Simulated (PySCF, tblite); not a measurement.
**C₂H₁₄BN₃Si₃: geometry, infrared bands and NMR shifts**

Aim: predict the infrared bands and NMR shifts of C₂H₁₄BN₃Si₃ (`[SiH3]N([SiH3])[Si@@H]1NBCCN1`).

Programs: tblite 0.8.0 and PySCF 2.14.0, with density-fitted response routines of our own. Each step states its level of theory. These are calculated values for one molecule in the gas phase, unless marked as measured. Atoms are numbered from 0 throughout.

### Step 1. The starting structure

23 atoms, charge 0, multiplicity 1; geometry from: force field or distance geometry start.

Bonds of the start (Å): Si0–N1 1.79, N1–Si2 1.80, N1–Si3 1.79, Si3–N4 1.80, N4–B5 1.53, B5–C6 1.59, C6–C7 1.54, C7–N8 1.47, N8–Si3 1.81, Si0–H9 1.46, Si0–H10 1.47, Si0–H11 1.48, Si2–H12 1.47, Si2–H13 1.47, Si2–H14 1.46, Si3–H15 1.45, N4–H16 1.04, B5–H17 1.17, C6–H18 1.11, C6–H19 1.12, C7–H20 1.11, C7–H21 1.12, N8–H22 1.05.

### Step 2. Geometry optimisation with GFN2-xTB

What the job is given:

```
{"job": {"kind": "relax", "xc": "GFN2-xTB", "basis": "xTB"}, "charge": 0, "multiplicity": 1}
Si     2.716400     1.351000     0.558900
N      1.777700    -0.175200     0.463000
Si     2.616900    -1.233800    -0.720200
Si     0.149700     0.209700    -0.178100
N     -0.714000     1.287700     0.973100
B     -2.193200     1.241100     0.583600
C     -2.920600    -0.162000     0.379600
C     -2.197200    -0.994500    -0.688900
N     -0.808300    -1.316300    -0.333500
H      4.073400     1.077400     1.023600
H      2.754800     1.993800    -0.765600
H      2.060700     2.262200     1.519800
H      2.652300    -0.565600    -2.026600
H      1.884700    -2.503200    -0.851300
H      3.974200    -1.505400    -0.267400
H      0.257000     0.856600    -1.472000
H     -0.629700     0.862400     1.917300
H     -2.765600     2.239900     0.350000
H     -3.971600     0.019800     0.076500
H     -2.924400    -0.713600     1.354300
H     -2.761100    -1.946800    -0.819500
H     -2.236400    -0.472000    -1.673300
H     -0.800400    -1.786400     0.606800
```

Started as:

```bash
OMP_NUM_THREADS=1 python probes_run.py task.json out
```

One launch serves the whole session: the jobs run in the order shown.

Output:

```text
step      E/eV     max force
  0    -726.61913    1.886
  1    -726.85294    1.197
  2    -726.99546    0.653
  3    -727.03358    0.451
  4    -727.07981    0.316
  5    -727.09987    0.388
  6    -727.14744    0.689
  7    -727.18796    0.638
  8    -727.22045    0.378
  9    -727.23954    0.368
 10    -727.26111    0.335
 11    -727.28177    0.437
 12    -727.30362    0.354
 13    -727.32111    0.215
 14    -727.33266    0.236
 15    -727.34176    0.279
 16    -727.35140    0.229
 17    -727.35878    0.153
 18    -727.36430    0.179
 19    -727.37036    0.266
 20    -727.37837    0.356
 21    -727.38811    0.298
 22    -727.39837    0.319
 23    -727.41103    0.320
 24    -727.42996    0.695
 25    -727.46125    1.422
 26    -727.50655    0.749
 27    -727.58167    1.231
 28    -727.66227    0.608
 29    -727.70624    0.874
 30    -727.80689    0.688
 31    -727.84028    1.272
 32    -727.87042    0.421
 33    -727.88689    0.407
 34    -727.92041    0.398
 35    -727.94375    0.406
 36    -727.98386    0.423
 37    -728.01575    0.434
 38    -728.05135    0.426
 39    -728.08955    0.508
 40    -728.13042    0.603
 41    -728.16500    0.538
 42    -728.18778    0.492
 43    -728.20707    0.397
 44    -728.22417    0.419
 45    -728.23721    0.278
 46    -728.24685    0.194
 47    -728.25571    0.184
 48    -728.26423    0.220
 49    -728.27442    0.267
 50    -728.28416    0.224
 51    -728.29505    0.197
 52    -728.30371    0.215
 53    -728.30904    0.129
 54    -728.31220    0.125
 55    -728.31493    0.123
 56    -728.31813    0.152
 57    -728.32240    0.155
 58    -728.32760    0.146
 59    -728.33354    0.173
 60    -728.33860    0.145
 61    -728.34193    0.133
 62    -728.34433    0.097
 63    -728.34624    0.086
 64    -728.34794    0.087
 65    -728.34946    0.079
 66    -728.35079    0.072
 67    -728.35195    0.077
 68    -728.35291    0.069
 69    -728.35360    0.061
 70    -728.35417    0.061
 71    -728.35469    0.049
 72    -728.35520    0.059
 73    -728.35562    0.050
 74    -728.35598    0.045
 75    -728.35639    0.048
 76    -728.35693    0.056
 77    -728.35751    0.061
 78    -728.35798    0.049
 79    -728.35833    0.044
 80    -728.35867    0.040
 81    -728.35912    0.044
 82    -728.35962    0.043
 83    -728.36003    0.037
 84    -728.36031    0.034
 85    -728.36058    0.038
 86    -728.36095    0.048
 87    -728.36141    0.043
 88    -728.36186    0.042
 89    -728.36221    0.042
 90    -728.36249    0.040
 91    -728.36277    0.036
 92    -728.36311    0.037
 93    -728.36352    0.050
 94    -728.36404    0.061
 95    -728.36471    0.069
 96    -728.36553    0.072
 97    -728.36634    0.073
 98    -728.36700    0.051
 99    -728.36745    0.051
100    -728.36774    0.042
101    -728.36797    0.031
102    -728.36819    0.041
103    -728.36845    0.041
104    -728.36879    0.043
105    -728.36915    0.045
106    -728.36946    0.038
107    -728.36974    0.039
108    -728.37009    0.055
109    -728.37059    0.067
110    -728.37122    0.057
111    -728.37175    0.046
112    -728.37208    0.033
113    -728.37228    0.033
114    -728.37248    0.038
115    -728.37272    0.048
116    -728.37301    0.044
117    -728.37323    0.036
118    -728.37342    0.032
119    -728.37367    0.038
120    -728.37403    0.059
121    -728.37452    0.063
122    -728.37502    0.044
123    -728.37541    0.034
124    -728.37565    0.031
125    -728.37588    0.036
126    -728.37619    0.045
127    -728.37656    0.043
128    -728.37691    0.041
129    -728.37723    0.037
130    -728.37749    0.046
131    -728.37776    0.052
132    -728.37821    0.050
133    -728.37862    0.047
134    -728.37893    0.036
135    -728.37914    0.031
136    -728.37933    0.029
137    -728.37949    0.025
138    -728.37963    0.022
139    -728.37973    0.016
140    -728.37981    0.017
141    -728.37991    0.022
142    -728.38003    0.026
143    -728.38014    0.019
144    -728.38021    0.019
145    -728.38029    0.018
146    -728.38039    0.027
147    -728.38054    0.036
148    -728.38074    0.036
149    -728.38095    0.037
150    -728.38115    0.029
151    -728.38135    0.029
152    -728.38160    0.041
153    -728.38199    0.063
154    -728.38261    0.087
155    -728.38342    0.086
156    -728.38415    0.059
157    -728.38455    0.046
158    -728.38470    0.043
159    -728.38498    0.033
160    -728.38520    0.024
161    -728.38540    0.024
162    -728.38550    0.025
163    -728.38561    0.020
164    -728.38570    0.020
165    -728.38581    0.018
166    -728.38589    0.016
167    -728.38598    0.018
168    -728.38609    0.022
169    -728.38623    0.027
170    -728.38639    0.027
171    -728.38651    0.024
172    -728.38661    0.019
173    -728.38670    0.020
174    -728.38681    0.024
175    -728.38693    0.028
176    -728.38703    0.021
177    -728.38710    0.018
178    -728.38716    0.016
179    -728.38722    0.017
180    -728.38729    0.021
181    -728.38736    0.020
182    -728.38742    0.018
183    -728.38749    0.021
184    -728.38758    0.022
185    -728.38767    0.020
186    -728.38774    0.018
187    -728.38781    0.020
188    -728.38789    0.023
189    -728.38803    0.032
190    -728.38823    0.038
191    -728.38851    0.034
192    -728.38880    0.047
193    -728.38914    0.059
194    -728.38949    0.054
195    -728.38995    0.037
196    -728.39025    0.032
197    -728.39059    0.046
198    -728.39081    0.042
199    -728.39109    0.040
200    -728.39136    0.035
201    -728.39156    0.029
202    -728.39175    0.033
203    -728.39198    0.028
204    -728.39210    0.026
205    -728.39220    0.020
206    -728.39227    0.021
207    -728.39235    0.018
208    -728.39245    0.019
209    -728.39253    0.023
210    -728.39261    0.021
211    -728.39268    0.021
212    -728.39275    0.018
213    -728.39281    0.014
214    -728.39286    0.014
215    -728.39289    0.011
216    -728.39292    0.012
217    -728.39294    0.009
```

Step by step: (not every step is listed)

```csv
step,energy from step 0 (eV),largest force (eV/Å)
0,0.0000,1.8857
1,-0.2338,1.1971
2,-0.3763,0.6533
3,-0.4144,0.4507
4,-0.4607,0.3163
5,-0.4807,0.3883
6,-0.5283,0.6890
7,-0.5688,0.6384
8,-0.6013,0.3783
28,-1.0431,0.6081
48,-1.6451,0.2203
68,-1.7338,0.0694
88,-1.7427,0.0422
108,-1.7510,0.0549
128,-1.7578,0.0407
148,-1.7616,0.0359
168,-1.7670,0.0220
188,-1.7688,0.0228
208,-1.7733,0.0187
212,-1.7736,0.0183
213,-1.7737,0.0141
214,-1.7737,0.0139
215,-1.7738,0.0106
216,-1.7738,0.0121
217,-1.7738,0.0090
```

Distances of close pairs at the start and the end, largest changes first:

```csv
bond,before (Å),after (Å),change (Å)
N4–B5,1.530,1.392,-0.138
Si3–N8,1.808,1.714,-0.094
N1–Si2,1.796,1.738,-0.058
Si0–N1,1.794,1.739,-0.055
Si3–N4,1.798,1.744,-0.054
N1–Si3,1.792,1.739,-0.053
N8–H22,1.051,1.009,-0.042
N4–H16,1.039,1.007,-0.032
```

The end geometry stands in the next job.

### Step 3. Harmonic vibrations with GFN2-xTB

What the job is given:

```
{"job": {"kind": "ir", "xc": "GFN2-xTB", "basis": "xTB"}, "charge": 0, "multiplicity": 1}
Si     2.278672     1.069486     1.126035
N      1.742373     0.044280    -0.172208
Si     2.681523    -1.268934    -0.816090
Si     0.130950     0.216209    -0.801760
N     -0.720382     1.487961     0.034413
B     -1.953561     1.317556     0.658223
C     -2.688671    -0.092955     0.581907
C     -2.238984    -0.983801    -0.579687
N     -0.805135    -1.207918    -0.616505
H      3.644556     0.668678     1.453214
H      2.258789     2.461059     0.657660
H      1.415180     0.919449     2.301688
H      2.326183    -1.421977    -2.223497
H      2.398385    -2.507409    -0.079760
H      4.090491    -0.910032    -0.666184
H      0.178482     0.564972    -2.229563
H     -0.276328     2.390470     0.084963
H     -2.435140     2.211372     1.251791
H     -3.772633     0.029898     0.522393
H     -2.501741    -0.625847     1.520732
H     -2.745544    -1.954209    -0.546806
H     -2.502580    -0.496012    -1.521115
H     -0.509638    -1.885310     0.070234
```

Output:

```text
mode    cm-1     km/mol
  1      -5.8      0.05
  2      36.5      0.36
  3      57.0      0.48
  4      90.5      1.00
  5     113.1      1.53
  6     147.6      2.99
  7     188.1      0.25
  8     193.2      1.35
  9     215.0      4.26
 10     233.4      3.01
 11     282.5     10.93
 12     337.7     37.42
 13     405.6      2.97
 14     465.5     43.01
 15     518.3     30.53
 16     529.4     21.58
 17     561.6      6.26
 18     569.6      7.16
 19     582.5    125.49
 20     596.6     65.11
 21     619.9     17.56
 22     672.5     62.64
 23     706.1    147.04
 24     748.5    101.84
 25     753.7     23.52
 26     766.4     79.83
 27     774.6     51.10
 28     782.4    276.29
 29     787.6    180.25
 30     797.4    662.08
 31     816.4    135.20
 32     828.6    285.24
 33     844.9     31.54
 34     858.2    179.52
 35     967.5     65.79
 36     981.4    631.27
 37    1004.6    380.39
 38    1020.8    102.82
 39    1048.8     94.11
 40    1096.7      0.99
 41    1150.9     61.05
 42    1203.0      6.58
 43    1232.9     79.78
 44    1300.6     53.72
 45    1329.2     26.72
 46    1348.5     10.12
 47    1373.2    466.90
 48    1476.3      2.36
 49    1491.0      0.21
 50    2194.0      3.69
 51    2196.6    323.32
 52    2203.7    535.31
 53    2218.3    392.69
 54    2256.0     91.30
 55    2276.3    401.13
 56    2281.4    473.08
 57    2576.5    232.16
 58    2919.2     69.74
 59    2930.8     39.47
 60    2963.6     68.38
 61    2973.7     70.82
 62    3439.9      6.01
 63    3466.1      3.37
```

Which atoms move in the most intense modes:

```csv
cm⁻¹,km/mol,atoms
797,662.1,"H10 17 %, H11 16 %, H13 13 %, H12 12 %"
981,631.3,"N1 71 %, Si3 16 %"
1005,380.4,N1 73 %
1373,466.9,"B5 41 %, N4 28 %"
2204,535.3,"H15 67 %, H10 18 %, H13 10 %"
2218,392.7,H11 85 %
2276,401.1,"H9 59 %, H14 25 %, H12 13 %"
2281,473.1,"H12 81 %, H9 14 %"
```

### Step 4. Shielding tensors: PBE0/pcSseg-1

The job, as its differences from that of step 3:

```diff
@@ -1,2 +1,2 @@
-{"job": {"kind": "ir", "xc": "GFN2-xTB", "basis": "xTB"}, "charge": 0, "multiplicity": 1}
+{"job": {"kind": "nmr", "xc": "PBE0", "basis": "pcSseg-1"}, "charge": 0, "multiplicity": 1}
 Si     2.278672     1.069486     1.126035
```

Level: GIAO PBE0/pcSseg-1 NMR shielding, non-relativistic, gas phase.

Output:

```text
coarse grid: 20000 points
cycle   1  E = -1141.4725890268  dE =  9.414e-01  |g| = 6.788e-01  |ddm| = 4.365e+00
cycle   2  E = -1141.3966774550  dE =  7.591e-02  |g| = 8.980e-01  |ddm| = 1.404e+00
cycle   3  E = -1141.5719155509  dE = -1.752e-01  |g| = 1.009e-01  |ddm| = 9.010e-01
cycle   4  E = -1141.5739929535  dE = -2.077e-03  |g| = 4.031e-02  |ddm| = 1.387e-01
cycle   5  E = -1141.5743612541  dE = -3.683e-04  |g| = 1.148e-02  |ddm| = 4.592e-02
cycle   6  E = -1141.5743862143  dE = -2.496e-05  |g| = 3.454e-03  |ddm| = 1.340e-02
cycle   7  E = -1141.5743888351  dE = -2.621e-06  |g| = 6.729e-04  |ddm| = 3.506e-03
final grid: 177592 points
cycle   8  E = -1141.6163653630  dE = -3.811e-05  |g| = 9.132e-03  |ddm| = 3.012e-02
cycle   9  E = -1141.6163510504  dE =  1.431e-05  |g| = 1.226e-02  |ddm| = 1.942e-02
cycle  10  E = -1141.6163847770  dE = -3.373e-05  |g| = 1.014e-03  |ddm| = 1.081e-02
cycle  11  E = -1141.6163849940  dE = -2.170e-07  |g| = 3.419e-04  |ddm| = 1.134e-03
cycle  12  E = -1141.6163850196  dE = -2.565e-08  |g| = 6.974e-05  |ddm| = 3.532e-04
cycle  13  E = -1141.6163850204  dE = -8.101e-10  |g| = 3.718e-05  |ddm| = 9.697e-05
cycle  14  E = -1141.6163850207  dE = -2.942e-10  |g| = 5.455e-06  |ddm| = 3.579e-05
converged SCF energy = -1141.6163850207

GIAO shielding tensors (ppm)
atom      isotropic    diamagn.    paramagn.     s11        s22        s33       span
  0 Si     400.768     881.091    -480.323    360.850    378.259    463.195    102.344
  1 N      264.563     335.910     -71.346    233.775    262.510    297.406     63.631
  2 Si     402.463     880.322    -477.859    361.974    379.469    465.946    103.972
  3 Si     383.358     884.610    -501.252    362.401    371.772    415.901     53.500
  4 N      131.092     328.949    -197.857     19.020    144.825    229.432    210.412
  5 B       52.865     192.456    -139.590      9.743     33.148    115.705    105.962
  6 C      159.911     252.649     -92.738    137.622    166.849    175.262     37.640
  7 C      146.133     243.008     -96.875    118.944    153.450    166.004     47.060
  8 N      220.154     329.984    -109.831    198.328    223.620    238.513     40.186
  9 H       27.030      29.936      -2.906     23.439     25.731     31.921      8.482
 10 H       26.917      30.287      -3.370     23.118     24.921     32.712      9.594
 11 H       26.768      31.082      -4.314     22.884     25.658     31.761      8.877
 12 H       26.936      29.194      -2.258     23.510     25.442     31.855      8.345
 13 H       27.077      30.153      -3.076     22.827     25.523     32.882     10.056
 14 H       27.032      29.115      -2.083     23.196     25.426     32.474      9.278
 15 H       26.395      31.806      -5.412     23.349     24.183     31.652      8.303
 16 H       26.890      33.164      -6.273     22.513     26.519     31.639      9.127
 17 H       26.049      29.780      -3.731     25.026     26.337     26.784      1.758
 18 H       30.546      29.268       1.278     25.841     28.151     37.645     11.804
 19 H       30.788      31.882      -1.094     27.513     29.388     35.462      7.949
 20 H       28.536      29.009      -0.473     21.925     28.080     35.603     13.679
 21 H       28.621      30.138      -1.518     23.630     28.333     33.899     10.269
 22 H       30.788      37.933      -7.145     23.195     30.535     38.633     15.438
```

It took 1.9 min on 1 thread of Arm Neoverse N1, shared host; peak memory 1.1 GiB.

Shifts follow as δ = σ(reference) − σ, with reference shieldings (ppm) from runs at the same level and on the same kind of geometry: 1H TMS 31.72, 13C TMS 186.9, 29Si TMS 349.2, 15N NH3 267.7, 11B BF3·OEt2 100.1. The references are single molecules in the gas phase, so shifts against H2O, NH3, PH3, H3PO4 or CFCl3 are not on the usual liquid scales and can be off by tens of ppm. Atoms listed in one row are averaged.

```csv
atoms,environment,σ (ppm),δ (ppm),δ scaled to CDCl3
C7,sp3 CH2 bonded to N,146.1,40.8,37.9
C6,sp3 CH2 bonded to B,159.9,27.0,24.5
H17,"hydrogen on a boron bonded to C, N, in a 6-membered ring",26.05,5.67,–
H15,"hydrogen on a silicon bonded to 3 N, in a 6-membered ring",26.39,5.32,–
H16,"hydrogen on a nitrogen bonded to B, Si, in a 6-membered ring",26.89,4.83,–
"H9, H10, H11, H12, H13, H14",hydrogen on a silicon bonded to N,26.96,4.76,–
H20,hydrogen on an sp3 CH2 bonded to N,28.54,3.18,3.10
H21,hydrogen on an sp3 CH2 bonded to N,28.62,3.10,3.02
H18,hydrogen on an sp3 CH2 bonded to B,30.55,1.17,1.21
H19,hydrogen on an sp3 CH2 bonded to B,30.79,0.93,0.98
H22,"hydrogen on a nitrogen bonded to C, Si, in a 6-membered ring",30.79,0.93,–
Si3,"silicon bonded to 3 N, H, in a 6-membered ring",383.4,-34.2,–
"Si0, Si2","silicon bonded to N, 3 H",401.6,-52.5,–
N4,"nitrogen bonded to B, Si, H, in a 6-membered ring",131.1,136.6,–
N8,"nitrogen bonded to C, Si, H, in a 6-membered ring",220.2,47.6,–
N1,nitrogen bonded to 3 Si,264.6,3.2,–
B5,"boron bonded to C, N, H, in a 6-membered ring",52.9,47.2,–
```

The scaled column applies a straight-line fit of computed shieldings to shifts measured in CDCl3 (root-mean-square error 0.16 ppm for H, 1.9 ppm for C).

Charges from the same density, by scheme (e):

```csv
atoms,Mulliken,IAO,Hirshfeld,ESP fit
"Si0, Si2",0.63,0.74,0.35,0.48
N1,-1.09,-1.04,-0.35,-0.61
Si3,1.11,1.23,0.44,0.95
N4,-0.68,-0.66,-0.26,-0.76
B5,0.34,0.14,0.14,0.47
C6,-0.46,-0.43,-0.15,-0.35
C7,-0.04,-0.14,-0.02,0.30
N8,-0.66,-0.70,-0.25,-0.96
```

Mayer bond orders: Si0–N1 0.89, N1–Si2 0.89, N1–Si3 0.89, Si3–N4 0.86, N4–B5 1.29, B5–C6 0.96, C6–C7 1.04, C7–N8 0.97, N8–Si3 1.02.

Ring of atoms Si3, N4, B5, C6, C7, N8: NICS(0) 0.1, NICS(1) -1.0, NICS(1)zz 4.1 ppm (means of both faces).

### Step 5. What came out

```
                                                                quantity                                                     value
                               strongest single infrared mode (GFN2-xTB)                                      797 cm⁻¹, 662 km/mol
                                            zero-point energy (GFN2-xTB)                                            102.6 kcal/mol
                                  13C shifts against TMS (PBE0/pcSseg-1)                                            40.8, 27.0 ppm
  1H shifts against TMS (PBE0/pcSseg-1, means over atoms taken as alike)  5.67, 5.32, 4.83, 4.76, 3.18, 3.10, 1.17, 0.93, 0.93 ppm
29Si shifts against TMS (PBE0/pcSseg-1, means over atoms taken as alike)                                          -34.2, -52.5 ppm
                                  15N shifts against NH3 (PBE0/pcSseg-1)                                      136.6, 47.6, 3.2 ppm
                             11B shifts against BF3·OEt2 (PBE0/pcSseg-1)                                                  47.2 ppm
```

**Reading.** Relaxing lowered the energy by 1.774 eV in 217 steps; the close pair that moved most is N4–B5, from 1.530 to 1.392 Å. The lowest mode is slightly imaginary (6i cm⁻¹), a soft motion within the noise of the Hessian, so the minimum is not strictly shown. The strongest single mode, at 797 cm⁻¹, is spread over several atoms, H10, H11, H13, H12 among them. GFN2-xTB is a fitted tight-binding method: band positions and strengths are rough. Its intensities can rank the bands wrongly. The most deshielded carbon is C7 (sp3 CH2 bonded to N), at 40.8 ppm: pulled downfield by the heteroatom. At PBE0/pcSseg-1: The widest tensor belongs to N4: span 210 ppm, with a paramagnetic part of -198 ppm.
